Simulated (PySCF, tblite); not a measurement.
# C4H7GeN3O: geometry, infrared bands and NMR shifts

Aim: predict the infrared bands and NMR shifts of C4H7GeN3O (`CC(=O)c1c[n]([GeH3])nn1`).

Programs: tblite 0.8.0 and PySCF 2.14.0, with density-fitted response routines of our own. Each step states its level of theory. These are calculated values for one molecule in the gas phase, unless marked as measured. Atoms count from 0, in the outputs and in this text.

## Step 1: The molecule as given

16 atoms, charge 0, multiplicity 1; geometry from: force field or distance geometry start.

Bonds of the start (Å): C0–C1 1.49, C1–O2 1.25, C1–C3 1.47, C3–C4 1.37, C4–N5 1.33, N5–Ge6 1.87, N5–N7 1.31, N7–N8 1.33, N8–C3 1.36, C0–H9 1.11, C0–H10 1.11, C0–H11 1.12, C4–H12 1.08, Ge6–H13 1.55, Ge6–H14 1.54, Ge6–H15 1.55.

## Step 2: Relaxing the molecule with GFN2-xTB

What the job is given:

```
{"job": {"kind": "relax", "xc": "GFN2-xTB", "basis": "xTB"}, "charge": 0, "multiplicity": 1}
C     -3.189700    -0.184300     0.138300
C     -1.949600     0.610800    -0.082700
O     -2.008300     1.787500    -0.493000
C     -0.631700     0.016600     0.199800
C      0.598900     0.608700     0.062300
N      1.500000    -0.305700     0.428000
Ge     3.359600    -0.118400     0.366500
N      0.878300    -1.408300     0.782100
N     -0.432800    -1.251700     0.659400
H     -3.188100    -1.088500    -0.498000
H     -3.275400    -0.488900     1.202200
H     -4.094300     0.423800    -0.119400
H      0.814200     1.610100    -0.291500
H      4.005500    -1.013300     1.461000
H      3.870000    -0.550800    -1.022600
H      3.735700     1.361500     0.632400
```

Launch:

```bash
$ OMP_NUM_THREADS=1 python probes_run.py task.json out
```

One launch serves the whole session: the jobs run in the order shown.

What it wrote:

```text
step      E/eV     max force
  0    -730.75460    2.513
  1    -730.90403    2.792
  2    -730.96964    0.635
  3    -730.99000    0.424
  4    -731.00596    0.261
  5    -731.01416    0.359
  6    -731.02266    0.361
  7    -731.03180    0.237
  8    -731.03868    0.216
  9    -731.04393    0.254
 10    -731.04952    0.352
 11    -731.05571    0.330
 12    -731.06095    0.208
 13    -731.06430    0.156
 14    -731.06621    0.123
 15    -731.06785    0.141
 16    -731.07006    0.158
 17    -731.07259    0.151
 18    -731.07515    0.157
 19    -731.07798    0.145
 20    -731.08176    0.211
 21    -731.08665    0.218
 22    -731.09145    0.159
 23    -731.09478    0.117
 24    -731.09708    0.111
 25    -731.09900    0.116
 26    -731.10107    0.160
 27    -731.10356    0.159
 28    -731.10620    0.174
 29    -731.10840    0.146
 30    -731.10977    0.087
 31    -731.11055    0.070
 32    -731.11122    0.061
 33    -731.11200    0.071
 34    -731.11280    0.064
 35    -731.11342    0.054
 36    -731.11383    0.040
 37    -731.11417    0.054
 38    -731.11454    0.064
 39    -731.11493    0.053
 40    -731.11528    0.046
 41    -731.11555    0.033
 42    -731.11580    0.042
 43    -731.11609    0.046
 44    -731.11642    0.047
 45    -731.11672    0.047
 46    -731.11693    0.030
 47    -731.11705    0.021
 48    -731.11712    0.020
 49    -731.11716    0.012
 50    -731.11718    0.011
 51    -731.11719    0.009
```

The steps of the relaxation: (not every step is listed)

| step | energy from step 0 (eV) | largest force (eV/Å) |
| --- | --- | --- |
| 0 | 0.0000 | 2.5133 |
| 1 | -0.1494 | 2.7917 |
| 2 | -0.2150 | 0.6350 |
| 3 | -0.2354 | 0.4235 |
| 4 | -0.2514 | 0.2612 |
| 5 | -0.2596 | 0.3593 |
| 6 | -0.2681 | 0.3609 |
| 7 | -0.2772 | 0.2374 |
| 8 | -0.2841 | 0.2157 |
| 11 | -0.3011 | 0.3303 |
| 14 | -0.3116 | 0.1234 |
| 17 | -0.3180 | 0.1512 |
| 20 | -0.3272 | 0.2109 |
| 23 | -0.3402 | 0.1170 |
| 26 | -0.3465 | 0.1601 |
| 29 | -0.3538 | 0.1458 |
| 32 | -0.3566 | 0.0612 |
| 35 | -0.3588 | 0.0542 |
| 38 | -0.3599 | 0.0636 |
| 41 | -0.3610 | 0.0334 |
| 44 | -0.3618 | 0.0469 |
| 46 | -0.3623 | 0.0304 |
| 47 | -0.3624 | 0.0211 |
| 48 | -0.3625 | 0.0202 |
| 49 | -0.3626 | 0.0121 |
| 50 | -0.3626 | 0.0106 |
| 51 | -0.3626 | 0.0090 |

Close pairs (by a distance rule), those that changed most:

| bond | before (Å) | after (Å) | change (Å) |
| --- | --- | --- | --- |
| Ge6–H13 | 1.554 | 1.482 | -0.072 |
| N7–N8 | 1.326 | 1.268 | -0.058 |
| Ge6–H15 | 1.550 | 1.494 | -0.056 |
| Ge6–H14 | 1.542 | 1.493 | -0.049 |
| C1–O2 | 1.248 | 1.211 | -0.037 |
| C0–H11 | 1.120 | 1.086 | -0.034 |
| N5–N7 | 1.314 | 1.347 | +0.033 |
| C0–H10 | 1.110 | 1.088 | -0.022 |

The next job starts from the end point, and lists it.

## Step 3: Infrared spectrum with GFN2-xTB

What the job is given:

```
{"job": {"kind": "ir", "xc": "GFN2-xTB", "basis": "xTB"}, "charge": 0, "multiplicity": 1}
C     -3.094758    -0.285390     0.185153
C     -1.993434     0.693053    -0.105820
O     -2.175431     1.820480    -0.507662
C     -0.641338     0.172598     0.139018
C      0.581463     0.804241    -0.032876
N      1.501154    -0.098329     0.343146
Ge     3.345100    -0.223596     0.410572
N      0.871284    -1.226440     0.723835
N     -0.382241    -1.074263     0.606125
H     -2.954383    -1.175776    -0.423289
H     -3.034721    -0.592800     1.226597
H     -4.062431     0.163590    -0.020480
H      0.833017     1.786308    -0.377222
H      3.567236    -1.224526     1.481089
H      3.786566    -0.680372    -0.940383
H      3.845317     1.150166     0.716980
```

What it wrote:

```text
mode    cm-1     km/mol
  1      11.1      0.12
  2      39.4     13.10
  3      70.7      0.31
  4      92.2      1.80
  5      97.6      3.03
  6     189.5     11.70
  7     206.3      2.01
  8     255.3     17.89
  9     410.7      9.27
 10     495.7      1.33
 11     531.4     24.49
 12     561.8     62.38
 13     571.7     71.20
 14     655.8     56.20
 15     657.0     43.76
 16     712.2      4.23
 17     731.4    265.02
 18     791.7     79.64
 19     795.1     57.11
 20     818.5    124.13
 21     966.2      5.91
 22     977.7     53.86
 23     988.7     21.29
 24    1015.2      2.61
 25    1042.8     62.84
 26    1121.5     84.94
 27    1180.5    101.91
 28    1281.3     19.73
 29    1365.1     55.55
 30    1382.7     47.04
 31    1404.1     61.67
 32    1440.0     10.15
 33    1440.8     21.70
 34    1478.9    182.74
 35    1738.7    335.43
 36    2018.4     83.84
 37    2086.0    382.95
 38    2156.0    275.49
 39    3031.7      4.51
 40    3041.5      1.15
 41    3060.0     19.31
 42    3174.7      3.79
```

The strongest bands and the atoms that carry them (share of the mass-weighted mode):

| cm⁻¹ | km/mol | atoms |
| --- | --- | --- |
| 731 | 265.0 | H13 40 %, H15 34 %, H14 22 % |
| 818 | 124.1 | H14 54 %, H15 28 %, H13 16 % |
| 1122 | 84.9 | N5 37 %, N7 24 %, H12 21 % |
| 1180 | 101.9 | C1 40 %, N8 12 %, H11 11 %, C4 11 % |
| 1479 | 182.7 | C3 62 %, C4 24 % |
| 1739 | 335.4 | C1 62 %, O2 36 % |
| 2086 | 382.9 | H14 54 %, H15 44 % |
| 2156 | 275.5 | H13 89 % |

## Step 4: Shielding tensors: PBE0/pcSseg-1

Settings changed since step 3:

```diff
@@ -1,2 +1,2 @@
-{"job": {"kind": "ir", "xc": "GFN2-xTB", "basis": "xTB"}, "charge": 0, "multiplicity": 1}
+{"job": {"kind": "nmr", "xc": "PBE0", "basis": "pcSseg-1"}, "charge": 0, "multiplicity": 1}
 C     -3.094758    -0.285390     0.185153
```

Level: GIAO PBE0/pcSseg-1 NMR shielding, non-relativistic, gas phase.

What it wrote:

```text
coarse grid: 65984 points
cycle   1  E = -2471.9325898217  dE =  1.090e+00  |g| = 1.176e+00  |ddm| = 4.053e+00
cycle   2  E = -2471.4946533789  dE =  4.379e-01  |g| = 1.853e+00  |ddm| = 3.393e+00
cycle   3  E = -2472.0825979803  dE = -5.879e-01  |g| = 4.158e-01  |ddm| = 2.853e+00
cycle   4  E = -2472.1121144540  dE = -2.952e-02  |g| = 9.296e-02  |ddm| = 3.993e-01
cycle   5  E = -2472.1128132514  dE = -6.988e-04  |g| = 4.325e-02  |ddm| = 8.942e-02
cycle   6  E = -2472.1131834693  dE = -3.702e-04  |g| = 1.408e-02  |ddm| = 4.415e-02
cycle   7  E = -2472.1132218904  dE = -3.842e-05  |g| = 2.312e-03  |ddm| = 1.301e-02
cycle   8  E = -2472.1132228163  dE = -9.258e-07  |g| = 1.042e-03  |ddm| = 2.628e-03
final grid: 139664 points
cycle   9  E = -2472.1132686436  dE =  4.098e-07  |g| = 1.777e-03  |ddm| = 3.354e-03
cycle  10  E = -2472.1132670947  dE =  1.549e-06  |g| = 3.277e-03  |ddm| = 4.531e-03
cycle  11  E = -2472.1132693086  dE = -2.214e-06  |g| = 3.101e-04  |ddm| = 3.083e-03
cycle  12  E = -2472.1132693282  dE = -1.962e-08  |g| = 3.250e-05  |ddm| = 2.570e-04
cycle  13  E = -2472.1132693284  dE = -2.092e-10  |g| = 1.084e-05  |ddm| = 3.514e-05
converged SCF energy = -2472.1132693284

GIAO shielding tensors (ppm)
atom      isotropic    diamagn.    paramagn.     s11        s22        s33       span
  0 C      155.735     251.472     -95.738    138.133    141.972    187.099     48.967
  1 C      -10.495     243.833    -254.328   -105.301    -26.168     99.983    205.284
  2 O     -301.310     400.991    -702.301   -872.168   -380.775    349.013   1221.181
  3 C       33.468     260.416    -226.948    -22.638     24.102     98.940    121.579
  4 C       50.539     251.950    -201.411    -31.359     33.969    149.008    180.367
  5 N        5.650     337.461    -331.811   -151.032     34.877    133.106    284.139
  6 Ge    1477.302    2755.487   -1278.185   1388.891   1437.856   1605.158    216.267
  7 N     -148.066     319.413    -467.478   -394.377   -144.019     94.199    488.576
  8 N     -132.550     328.920    -461.470   -394.741   -181.471    178.562    573.303
  9 H       28.502      29.618      -1.117     24.885     28.734     31.886      7.001
 10 H       28.483      29.138      -0.654     24.809     28.722     31.919      7.110
 11 H       29.533      26.873       2.660     26.032     27.978     34.590      8.557
 12 H       23.461      33.915     -10.454     20.241     22.332     27.811      7.570
 13 H       26.206      28.375      -2.169     18.781     22.320     37.517     18.735
 14 H       26.632      28.407      -1.775     20.319     21.713     37.864     17.545
 15 H       26.565      28.233      -1.668     19.378     22.585     37.731     18.353
```

It took 31 s on 1 thread of Arm Neoverse V2, shared host; peak memory 0.87 GiB.

The references, computed at this level on geometries of the same kind, shield at (ppm): 1H TMS 31.72, 13C TMS 186.9, 15N NH3 267.7, 17O H2O 336.1, 73Ge GeMe4 1331. Their shielding less the atom's gives the shift. The references are single molecules in the gas phase, so shifts against H2O, NH3, PH3, H3PO4 or CFCl3 are not on the usual liquid scales and can be off by tens of ppm. Atoms listed in one row are averaged.

| atoms | environment | σ (ppm) | δ (ppm) |
| --- | --- | --- | --- |
| C1 | ketone carbonyl carbon | -10.5 | 197.4 |
| C3 | substituted aromatic carbon next to a ring nitrogen | 33.5 | 153.5 |
| C4 | aromatic CH next to a ring nitrogen | 50.5 | 136.4 |
| C0 | methyl carbon α to a carbonyl | 155.7 | 31.2 |
| H12 | hydrogen on an aromatic CH next to a ring nitrogen | 23.46 | 8.26 |
| H13, H14, H15 | hydrogen on a germanium bonded to N | 26.47 | 5.25 |
| H9, H10, H11 | hydrogen on a methyl carbon α to a carbonyl | 28.84 | 2.88 |
| O2 | ketone oxygen | -301.3 | 637.4 |
| N7 | pyridine-type nitrogen of an azole | -148.1 | 415.8 |
| N8 | pyridine-type nitrogen of an azole | -132.5 | 400.3 |
| N5 | pyrrole-type ring nitrogen | 5.7 | 262.1 |
| Ge6 | germanium bonded to N, 3 H | 1477 | -146 |

Charges from the same density, by scheme (e):

| atoms | Mulliken | IAO | Hirshfeld | ESP fit |
| --- | --- | --- | --- | --- |
| C0 | -0.23 | -0.48 | -0.13 | -0.45 |
| C1 | 0.23 | 0.38 | 0.16 | 0.43 |
| O2 | -0.37 | -0.43 | -0.25 | -0.48 |
| C3 | -0.07 | -0.03 | -0.01 | 0.52 |
| C4 | 0.27 | -0.08 | -0.01 | -0.68 |
| N5 | -0.63 | -0.21 | -0.06 | 0.44 |
| Ge6 | 0.52 | 0.65 | 0.40 | 0.37 |
| N7 | -0.03 | -0.11 | -0.08 | -0.33 |
| N8 | -0.27 | -0.18 | -0.12 | -0.32 |

Mayer bond orders: C0–C1 1.03, C1–O2 2.01, C1–C3 0.93, C3–C4 1.38, C4–N5 1.19, N5–Ge6 0.60, N5–N7 1.11, N7–N8 1.53, N8–C3 1.30.

Ring of atoms C3, C4, N5, N7, N8: NICS(0) -12.2, NICS(1) -13.2, NICS(1)zz -32.3 ppm (means of both faces).

## Step 5: What came out

| quantity | value |
| --- | --- |
| strongest single infrared mode (GFN2-xTB) | 2086 cm⁻¹, 383 km/mol |
| zero-point energy (GFN2-xTB) | 65.9 kcal/mol |
| 13C shifts against TMS (PBE0/pcSseg-1) | 197.4, 153.5, 136.4, 31.2 ppm |
| 1H shifts against TMS (PBE0/pcSseg-1, means over atoms taken as alike) | 8.26, 5.25, 2.88 ppm |
| 17O shifts against H2O (PBE0/pcSseg-1) | 637.4 ppm |
| 15N shifts against NH3 (PBE0/pcSseg-1) | 415.8, 400.3, 262.1 ppm |
| 73Ge shifts against GeMe4 (PBE0/pcSseg-1) | -146 ppm |

**Reading.** The optimisation took 51 steps and gained 0.363 eV; among the close pairs (by a distance rule), Ge6–H13 changed most, from 1.554 to 1.482 Å. All 42 modes are real, so the xTB geometry is a minimum. The strongest single mode, at 2086 cm⁻¹, moves mainly H14 and H15. Unscaled tight-binding wavenumbers are off by several per cent, some by more. Its intensities can rank the bands wrongly. The most deshielded carbon is C1 (ketone carbonyl carbon), at 197.4 ppm: the double bond to the heteroatom, with no lone-pair donor beside it, deshields it most. At PBE0/pcSseg-1: Shielding is most anisotropic at O2 (span 1221 ppm, paramagnetic term -702 ppm). NICS(1)zz of -32 ppm above the planar ring from C3 marks a diatropic (aromatic) ring current. Spin-orbit coupling is left out, which matters for shieldings and couplings at and beside the heavy atoms.
